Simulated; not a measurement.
Consider vertical spin-state energies of AlBH₇PSSi, SMILES [SiH3][B](P)[AlH][SH] (the DFT code, driven from Python).

`spin_albh7pssi.py`
```python
# -*- coding: utf-8 -*-
"""Vertical spin-state energies of AlBH7PSSi."""

from dataclasses import dataclass
import warnings

import dft as az


@dataclass
class Settings:
    basis_set: str = "6-31G*"
    xc: str = "r2scan0"


cfg = Settings()

warnings.simplefilter("ignore", az.DeckWarning)

mol = (
    az.Crystal.molecule()
    .atom("Si", [-1.4576, 1.084, -0.4217])
    .atom("B", [-0.4003, -0.4384, -0.1542])
    .atom("P", [-1.0096, -2.1561, -0.8148])
    .atom("Al", [1.4807, -0.2288, 0.8293])
    .atom("S", [2.0688, 1.7901, 1.5583])
    .atom("H", [-0.7564, 2.1351, -1.2213])
    .atom("H", [-1.8373, 1.7106, 0.8733])
    .atom("H", [-2.6886, 0.7614, -1.1632])
    .atom("H", [0.3051, -2.4524, -1.3752])
    .atom("H", [-0.679, -2.8382, 0.4708])
    .atom("H", [2.3257, -1.5177, 1.0793])
    .atom("H", [2.7254, 2.0952, 0.3732])
)

calculation = (
    mol.calculation()
    .basis(gaussian=cfg.basis_set)
    .functional(cfg.xc)
)
found = {}
for unpaired in [0, 2]:
    r = calculation.spin("collinear", total=unpaired).run(threads=1, pin="off").report
    s = unpaired / 2
    found[unpaired] = r["free_energy_ev"]
    print(f"2S+1 = {unpaired + 1}: E = {found[unpaired]:.5f} eV, <S^2> = {abs(r['mean_field']['state']['spin_squared']):.3f} (pure state {s * (s + 1):.2f})")
lowest = min(found, key=found.get)
for unpaired, e in found.items():
    print(f"multiplicity {unpaired + 1}: {(e - found[lowest]):.3f} eV above the lowest")
```

Which spin state is lowest at this geometry, and how far above lie the others?

In order: multiplicity 1 (+0.00 eV) and multiplicity 3 (+0.88 eV), all at the one geometry.

What the script printed:

`python spin_albh7pssi.py` gives:
```text
2S+1 = 1: E = -35381.93708 eV, <S^2> = 0.000 (pure state 0.00)
2S+1 = 3: E = -35381.06207 eV, <S^2> = 2.010 (pure state 2.00)
multiplicity 1: 0.000 eV above the lowest
multiplicity 3: 0.875 eV above the lowest
```

Total energies depend on the basis set; only differences at equal settings carry meaning. The geometry is a force-field or estimated start, not a minimum of this method, and the basis set is short of its limit. All parts are taken at fixed geometry, without zero-point energy. Hardware and time: 69 s on 1 thread of Arm Neoverse V1 (shared host), peak memory 0.53 GiB.
